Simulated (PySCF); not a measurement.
# F6HNSn2: NMR shieldings

Wanted: NMR shieldings for F6HNSn2.

Computed with PySCF 2.14.0 and routines of our own; the level stands in each step. Atoms count from 0.

## 1. The system as given

10 atoms, charge 0, multiplicity 1; geometry from: GFN2-xTB.

## 2. Geometry optimisation at PBE0-D3(BJ)/def2-SVP

What the job is given:

```
{"job": {"xc": "PBE0", "basis": "def2-SVP", "d3": "d3bj", "grid": 1, "maxiter": 30, "shake": 0.03, "kind": "geom"}, "charge": 0, "multiplicity": 1}
Sn     1.048030     1.017440     0.975200
F      2.687860     0.414030     0.515300
F      1.003680     2.987000     1.032660
F      0.709270     0.484860     2.722730
N     -0.400950     0.664910    -0.492070
Sn    -0.809610    -1.210690    -0.990260
F     -2.673430    -1.419930    -0.958990
F     -0.121090    -1.568620    -2.746260
F     -0.044890    -2.594710     0.140470
H     -1.274230     1.148960    -0.194360
```

Command:

```
> OMP_NUM_THREADS=1 python heavy_run.py task.json out
```

One launch serves the whole session: the jobs run in the order shown.

Log:

```text
step   0  E = -1082.00967317  max force = 0.072612
step   1  E = -1082.02171578  max force = 0.019562
step   2  E = -1082.02433511  max force = 0.007696
step   3  E = -1082.02526828  max force = 0.005153
step   4  E = -1082.02578559  max force = 0.004356
step   5  E = -1082.02633574  max force = 0.002384
step   6  E = -1082.02656409  max force = 0.003410
step   7  E = -1082.02665234  max force = 0.001722
step   8  E = -1082.02668898  max force = 0.001054
step   9  E = -1082.02671496  max force = 0.001549
step  10  E = -1082.02675993  max force = 0.001568
step  11  E = -1082.02680597  max force = 0.001006
step  12  E = -1082.02685625  max force = 0.001135
step  13  E = -1082.02689267  max force = 0.000896
step  14  E = -1082.02696134  max force = 0.001090
step  15  E = -1082.02703407  max force = 0.001008
step  16  E = -1082.02714266  max force = 0.002017
step  17  E = -1082.02719276  max force = 0.001483
step  18  E = -1082.02730110  max force = 0.001042
step  19  E = -1082.02734508  max force = 0.001061
step  20  E = -1082.02740077  max force = 0.002539
step  21  E = -1082.02472821  max force = 0.011231
step  22  E = -1082.02727220  max force = 0.005799
step  23  E = -1082.02744634  max force = 0.003848
step  24  E = -1082.02756686  max force = 0.001313
step  25  E = -1082.02765320  max force = 0.000970
step  26  E = -1082.02772490  max force = 0.000903
step  27  E = -1082.02775666  max force = 0.000560
step  28  E = -1082.02777961  max force = 0.000431
step  29  E = -1082.02783832  max force = 0.000737
step  30  E = -1082.02790891  max force = 0.001857
optimisation not converged
```

It took 8.7 min on 1 thread of Arm Neoverse V2, shared host; peak memory 0.67 GiB.

Relaxation path: (the energy doesn't fall at every step)

```tsv
step	energy from step 0 (eV)	largest force component (eV/Å)
0	0.0000	3.7339
1	-0.3277	1.0059
2	-0.3990	0.3957
3	-0.4244	0.2650
4	-0.4384	0.2240
5	-0.4534	0.1226
6	-0.4596	0.1753
7	-0.4620	0.0885
8	-0.4630	0.0542
9	-0.4637	0.0797
10	-0.4650	0.0806
11	-0.4662	0.0517
12	-0.4676	0.0584
13	-0.4686	0.0461
14	-0.4704	0.0561
15	-0.4724	0.0518
16	-0.4754	0.1037
17	-0.4767	0.0763
18	-0.4797	0.0536
19	-0.4809	0.0546
20	-0.4824	0.1306
21	-0.4097	0.5775
22	-0.4789	0.2982
23	-0.4836	0.1979
24	-0.4869	0.0675
25	-0.4893	0.0499
26	-0.4912	0.0464
27	-0.4921	0.0288
28	-0.4927	0.0222
29	-0.4943	0.0379
30	-0.4962	0.0955
```

Distances of close pairs at the start and the end, largest changes first:

```tsv
bond	before (Å)	after (Å)	change (Å)
Sn0–F1	1.807	1.908	+0.102
Sn0–N4	2.092	2.004	-0.088
Sn0–F2	1.971	1.914	-0.057
Sn0–F3	1.858	1.909	+0.051
Sn5–F6	1.876	1.906	+0.030
N4–H9	1.042	1.017	-0.025
Sn5–F8	1.944	1.927	-0.017
Sn5–F7	1.920	1.909	-0.011
```

The next job starts from the end point, and lists it.

The optimisation stopped before it met its thresholds, so this geometry is not quite a stationary point, and what follows inherits that.

```tsv
at the end point	value
point group (found at 0.08 Å tolerance)	C1
rotational constants (GHz, main isotopes)	1.539, 0.339, 0.332
dipole moment (D)	3.45
```

## 3. NMR shieldings: PBE0/pcSseg-1 Sn:us-x2c-TZVPall-2c, spin–orbit

What the job is given:

```
{"job": {"kind": "hnmr", "xc": "PBE0", "basis": {"default": "pcSseg-1", "Sn": "us-x2c-TZVPall-2c"}, "rel": "so"}, "charge": 0, "multiplicity": 1}
Sn     1.141362     0.888470     0.804933
F      2.725704     0.223392    -0.025558
F      1.421347     2.767503     1.040676
F      0.968277     0.091983     2.530866
N     -0.548834     0.719871    -0.258750
Sn    -1.114233    -1.102626    -0.789027
F     -2.735207    -1.838717    -0.107561
F     -1.147895    -1.469827    -2.661657
F      0.391520    -1.926878     0.086474
H     -0.977402     1.570078    -0.615975
```

Method: PBE0/pcSseg-1 Sn:us-x2c-TZVPall-2c GIAO NMR shielding, X2C with spin-orbit coupling, screened-nuclear two-electron part, Gaussian nuclei, gas phase.

Log:

```text
spin-free SCF
coarse grid: 55448 points
cycle   1  E = -13006.5906261439  dE =  1.474e-01  |g| = 1.417e+00  |ddm| = 2.406e+02
cycle   2  E = -13005.8485689374  dE =  7.421e-01  |g| = 2.644e+00  |ddm| = 2.716e+00
cycle   3  E = -13006.9156033260  dE = -1.067e+00  |g| = 2.047e-01  |ddm| = 1.770e+00
cycle   4  E = -13006.9190617186  dE = -3.458e-03  |g| = 1.589e-01  |ddm| = 2.435e-01
cycle   5  E = -13006.9243622883  dE = -5.301e-03  |g| = 1.803e-02  |ddm| = 1.087e-01
cycle   6  E = -13006.9243843518  dE = -2.206e-05  |g| = 4.009e-03  |ddm| = 1.223e-02
cycle   7  E = -13006.9243858874  dE = -1.536e-06  |g| = 2.251e-03  |ddm| = 3.084e-03
final grid: 114080 points
cycle   8  E = -13006.9208201193  dE = -3.918e-07  |g| = 4.336e-03  |ddm| = 3.549e-03
cycle   9  E = -13006.9208146663  dE =  5.453e-06  |g| = 7.237e-03  |ddm| = 5.860e-03
cycle  10  E = -13006.9208225615  dE = -7.895e-06  |g| = 2.842e-04  |ddm| = 3.899e-03
cycle  11  E = -13006.9208225709  dE = -9.379e-09  |g| = 1.400e-04  |ddm| = 2.033e-04
cycle  12  E = -13006.9208225732  dE = -2.359e-09  |g| = 2.542e-05  |ddm| = 8.843e-05
converged SCF energy = -13006.9208225732
two-component SCF
cycle   1  E = -13005.6248904343  dE = -1.301e+04  |FDS-SDF| = 6.310e+01
cycle   2  E = -13008.5744098494  dE = -2.950e+00  |FDS-SDF| = 4.555e-01
cycle   3  E = -13008.5752337417  dE = -8.239e-04  |FDS-SDF| = 1.208e-02
cycle   4  E = -13008.5752407477  dE = -7.006e-06  |FDS-SDF| = 5.654e-03
cycle   5  E = -13008.5752421195  dE = -1.372e-06  |FDS-SDF| = 2.023e-03
cycle   6  E = -13008.5752426128  dE = -4.934e-07  |FDS-SDF| = 6.821e-04
cycle   7  E = -13008.5752427059  dE = -9.310e-08  |FDS-SDF| = 1.703e-04
cycle   8  E = -13008.5752427166  dE = -1.072e-08  |FDS-SDF| = 6.917e-05
converged, E = -13008.5752427166

Field gradients (au) and densities at the nuclei (bohr^-3)
atom        Vxx        Vyy        Vzz        centre      nuclear mean
  0 Sn     0.1559     0.9308    -1.0866     174455.652     173245.255
  1 F     -0.8783    -0.9077     1.7861        407.258        407.257
  2 F     -0.8311    -0.8538     1.6849        407.236        407.235
  3 F     -0.8737    -0.8980     1.7716        407.254        407.253
  4 N      0.4386     0.5890    -1.0276        185.739        185.739
  5 Sn     0.3671     1.2973    -1.6644     174456.136     173245.736
  6 F     -0.8558    -0.9493     1.8051        407.272        407.271
  7 F     -0.8269    -0.9442     1.7711        407.268        407.267
  8 F     -0.6552    -0.8745     1.5297        407.238        407.237
  9 H     -0.1677    -0.2301     0.3978          0.355          0.355
without picture change
  0 Sn                          -1.2141                    356092.349
  5 Sn                          -1.8552                    356093.351

Core orbital energies (eV)
atom   shell        mean    spread
  0 Sn 1s       -29056.591   0.000
  0 Sn 2s        -4411.786   0.000
  0 Sn 3s         -863.468   0.000
  0 Sn 4s         -143.044   0.000
  0 Sn 2p1/2     -4117.936   0.000
  0 Sn 2p3/2     -3887.760   0.009
  0 Sn 3p1/2      -743.914   0.000
  0 Sn 3p3/2      -701.431   0.026
  0 Sn 4p1/2      -102.826   0.000
  0 Sn 4p3/2       -95.172   0.035
  0 Sn 3d3/2      -490.617   0.026
  0 Sn 3d5/2      -482.012   0.034
  0 Sn 4d3/2       -31.877   0.028
  0 Sn 4d5/2       -30.820   0.147
  5 Sn 1s       -29056.941   0.000
  5 Sn 2s        -4412.140   0.000
  5 Sn 3s         -863.823   0.000
  5 Sn 4s         -143.402   0.000
  5 Sn 2p1/2     -4118.290   0.000
  5 Sn 2p3/2     -3888.114   0.016
  5 Sn 3p1/2      -744.269   0.000
  5 Sn 3p3/2      -701.786   0.049
  5 Sn 4p1/2      -103.184   0.000
  5 Sn 4p3/2       -95.530   0.067
  5 Sn 3d3/2      -490.972   0.047
  5 Sn 3d5/2      -482.367   0.061
  5 Sn 4d3/2       -32.208   0.037
  5 Sn 4d5/2       -31.153   0.131

Shielding tensors (ppm)
atom      isotropic    diamagn.    paramagn.     s11        s22        s33       span
  0 Sn     3867.72     4736.68     -868.97    3733.31    3837.56    4032.27     298.96
  1 F       342.47      471.75     -129.29     279.76     304.57     443.07     163.31
  2 F       350.89      471.06     -120.17     295.36     309.97     447.34     151.98
  3 F       345.10      471.90     -126.79     287.14     304.67     443.51     156.37
  4 N       234.84      324.68      -89.84     177.58     253.91     273.04      95.46
  5 Sn     3846.24     4737.09     -890.85    3651.61    3808.99    4078.13     426.52
  6 F       346.59      470.83     -124.25     280.81     312.85     446.10     165.29
  7 F       343.39      471.14     -127.75     278.27     307.12     444.79     166.52
  8 F       343.81      473.51     -129.70     275.37     321.59     434.48     159.10
  9 H        29.61       29.99       -0.39      17.69      26.20      44.93      27.24
```

Run time: 13 min. Hardware: 1 thread of Arm Neoverse V2, shared host; peak memory 2.3 GiB.

Key values:

```tsv
quantity	value
energy from spin-orbit coupling	-1.6544 Eh
```

## 4. NMR shieldings: PBE0/pcSseg-1 Sn:us-x2c-TZVPall-2c, spin-free

The job, as its differences from that of step 3:

```diff
@@ -1,2 +1,2 @@
-{"job": {"kind": "hnmr", "xc": "PBE0", "basis": {"default": "pcSseg-1", "Sn": "us-x2c-TZVPall-2c"}, "rel": "so"}, "charge": 0, "multiplicity": 1}
+{"job": {"kind": "hnmr", "xc": "PBE0", "basis": {"default": "pcSseg-1", "Sn": "us-x2c-TZVPall-2c"}, "rel": "sf"}, "charge": 0, "multiplicity": 1}
 Sn     1.141362     0.888470     0.804933
```

With the program's defaults for keys left out, this is: PBE0/pcSseg-1 Sn:us-x2c-TZVPall-2c GIAO NMR shielding, spin-free X2C, Gaussian nuclei, gas phase.

Log:

```text
spin-free SCF
coarse grid: 55448 points
cycle   1  E = -13006.5906261439  dE =  1.474e-01  |g| = 1.417e+00  |ddm| = 2.406e+02
cycle   2  E = -13005.8485689374  dE =  7.421e-01  |g| = 2.644e+00  |ddm| = 2.716e+00
cycle   3  E = -13006.9156033260  dE = -1.067e+00  |g| = 2.047e-01  |ddm| = 1.770e+00
cycle   4  E = -13006.9190617186  dE = -3.458e-03  |g| = 1.589e-01  |ddm| = 2.435e-01
cycle   5  E = -13006.9243622883  dE = -5.301e-03  |g| = 1.803e-02  |ddm| = 1.087e-01
cycle   6  E = -13006.9243843518  dE = -2.206e-05  |g| = 4.009e-03  |ddm| = 1.223e-02
cycle   7  E = -13006.9243858874  dE = -1.536e-06  |g| = 2.251e-03  |ddm| = 3.084e-03
final grid: 114080 points
cycle   8  E = -13006.9208201193  dE = -3.918e-07  |g| = 4.336e-03  |ddm| = 3.549e-03
cycle   9  E = -13006.9208146663  dE =  5.453e-06  |g| = 7.237e-03  |ddm| = 5.860e-03
cycle  10  E = -13006.9208225615  dE = -7.895e-06  |g| = 2.842e-04  |ddm| = 3.899e-03
cycle  11  E = -13006.9208225709  dE = -9.379e-09  |g| = 1.400e-04  |ddm| = 2.033e-04
cycle  12  E = -13006.9208225732  dE = -2.359e-09  |g| = 2.542e-05  |ddm| = 8.843e-05
converged SCF energy = -13006.9208225732
check of the scalar solution
cycle   1  E = -13006.9208225731  dE = -1.301e+04  |FDS-SDF| = 5.726e+00
cycle   2  E = -13006.9225187197  dE = -1.696e-03  |FDS-SDF| = 3.320e-03
cycle   3  E = -13006.9225187206  dE = -9.150e-10  |FDS-SDF| = 1.216e-04
cycle   4  E = -13006.9225187201  dE =  5.730e-10  |FDS-SDF| = 1.131e-04
cycle   5  E = -13006.9225187214  dE = -1.304e-09  |FDS-SDF| = 2.717e-05
converged, E = -13006.9225187214

Field gradients (au) and densities at the nuclei (bohr^-3)
atom        Vxx        Vyy        Vzz        centre      nuclear mean
  0 Sn     0.1558     0.9283    -1.0840     174355.166     173144.770
  1 F     -0.8770    -0.9065     1.7834        407.257        407.256
  2 F     -0.8298    -0.8525     1.6823        407.235        407.234
  3 F     -0.8723    -0.8967     1.7690        407.253        407.252
  4 N      0.4387     0.5879    -1.0267        185.739        185.739
  5 Sn     0.3662     1.2951    -1.6613     174355.651     173145.251
  6 F     -0.8544    -0.9479     1.8024        407.271        407.270
  7 F     -0.8256    -0.9429     1.7685        407.268        407.267
  8 F     -0.6537    -0.8733     1.5270        407.237        407.236
  9 H     -0.1677    -0.2301     0.3978          0.355          0.355
without picture change
  0 Sn                          -1.2123                    356104.745
  5 Sn                          -1.8536                    356105.748

Core orbital energies (eV)
atom   shell        mean    spread
  0 Sn 1s       -29058.112   0.000
  0 Sn 2s        -4412.085   0.000
  0 Sn 3s         -863.537   0.000
  0 Sn 4s         -143.057   0.000
  0 Sn 2p        -3961.743   0.014
  0 Sn 3p         -715.114   0.045
  0 Sn 4p          -97.632   0.060
  0 Sn 3d         -485.479   0.037
  0 Sn 4d          -31.245   0.248
  5 Sn 1s       -29058.462   0.000
  5 Sn 2s        -4412.440   0.000
  5 Sn 3s         -863.892   0.000
  5 Sn 4s         -143.415   0.000
  5 Sn 2p        -3962.097   0.027
  5 Sn 3p         -715.469   0.084
  5 Sn 4p          -97.990   0.116
  5 Sn 3d         -485.835   0.067
  5 Sn 4d          -31.577   0.234

Shielding tensors (ppm)
atom      isotropic    diamagn.    paramagn.     s11        s22        s33       span
  0 Sn     2989.30     5133.80    -2144.50    2854.42    2974.39    3139.09     284.66
  1 F       337.71      471.57     -133.86     274.57     299.44     439.12     164.54
  2 F       346.49      470.98     -124.49     290.99     305.40     443.08     152.10
  3 F       340.43      471.70     -131.27     281.93     299.74     439.63     157.69
  4 N       243.59      324.35      -80.76     190.88     263.47     276.41      85.53
  5 Sn     2975.00     5134.12    -2159.12    2790.79    2947.20    3187.00     396.21
  6 F       341.80      470.65     -128.84     275.94     307.51     441.96     166.02
  7 F       338.57      470.94     -132.37     273.46     301.75     440.50     167.04
  8 F       339.31      473.36     -134.05     270.38     317.27     430.27     159.89
  9 H        29.82       30.01       -0.19      18.17      25.98      45.31      27.13
```

Run time: 4 min. Hardware: 1 thread of Arm Neoverse V2, shared host; peak memory 1.7 GiB.

## 5. Shieldings side by side

```tsv
run	Sn0	Sn5	N4	F7	F6	F1	F3	time
step 3, PBE0/pcSseg-1 Sn:us-x2c-TZVPall-2c, spin–orbit	3867.7	3846.2	234.8	343.4	346.6	342.5	345.1	13 min
step 4, PBE0/pcSseg-1 Sn:us-x2c-TZVPall-2c, spin-free	2989.3	2975.0	243.6	338.6	341.8	337.7	340.4	4 min
```

## 6. Outcome

| quantity | value |
| --- | --- |
| point group | C1 |
| rotational constants (main isotopes) | 1.54, 0.34, 0.33 GHz |
| energy from spin-orbit coupling (step 3, PBE0/pcSseg-1 Sn:us-x2c-TZVPall-2c, spin–orbit) | -1.6544 Eh |
| shieldings (step 3, PBE0/pcSseg-1 Sn:us-x2c-TZVPall-2c, spin–orbit) | Sn0 3867.7, F1 342.5, F2 350.9, F3 345.1, N4 234.8, Sn5 3846.2, F6 346.6, F7 343.4, F8 343.8 ppm |
| shieldings (step 4, PBE0/pcSseg-1 Sn:us-x2c-TZVPall-2c, spin-free) | Sn0 2989.3, F1 337.7, F2 346.5, F3 340.4, N4 243.6, Sn5 2975.0, F6 341.8, F7 338.6, F8 339.3 ppm |

The start was shaken at random, so part of the energy gained undoes that. Over 30 steps the energy fell by 0.496 eV; of the close pairs, Sn0–F1 changed most, 1.807 to 1.908 Å. A contracted two-component basis is stiff near heavy nuclei, so the absolute shieldings of the heavy atoms from it are rough. In step 3, Sn5 has the widest tensor, 427 ppm. 
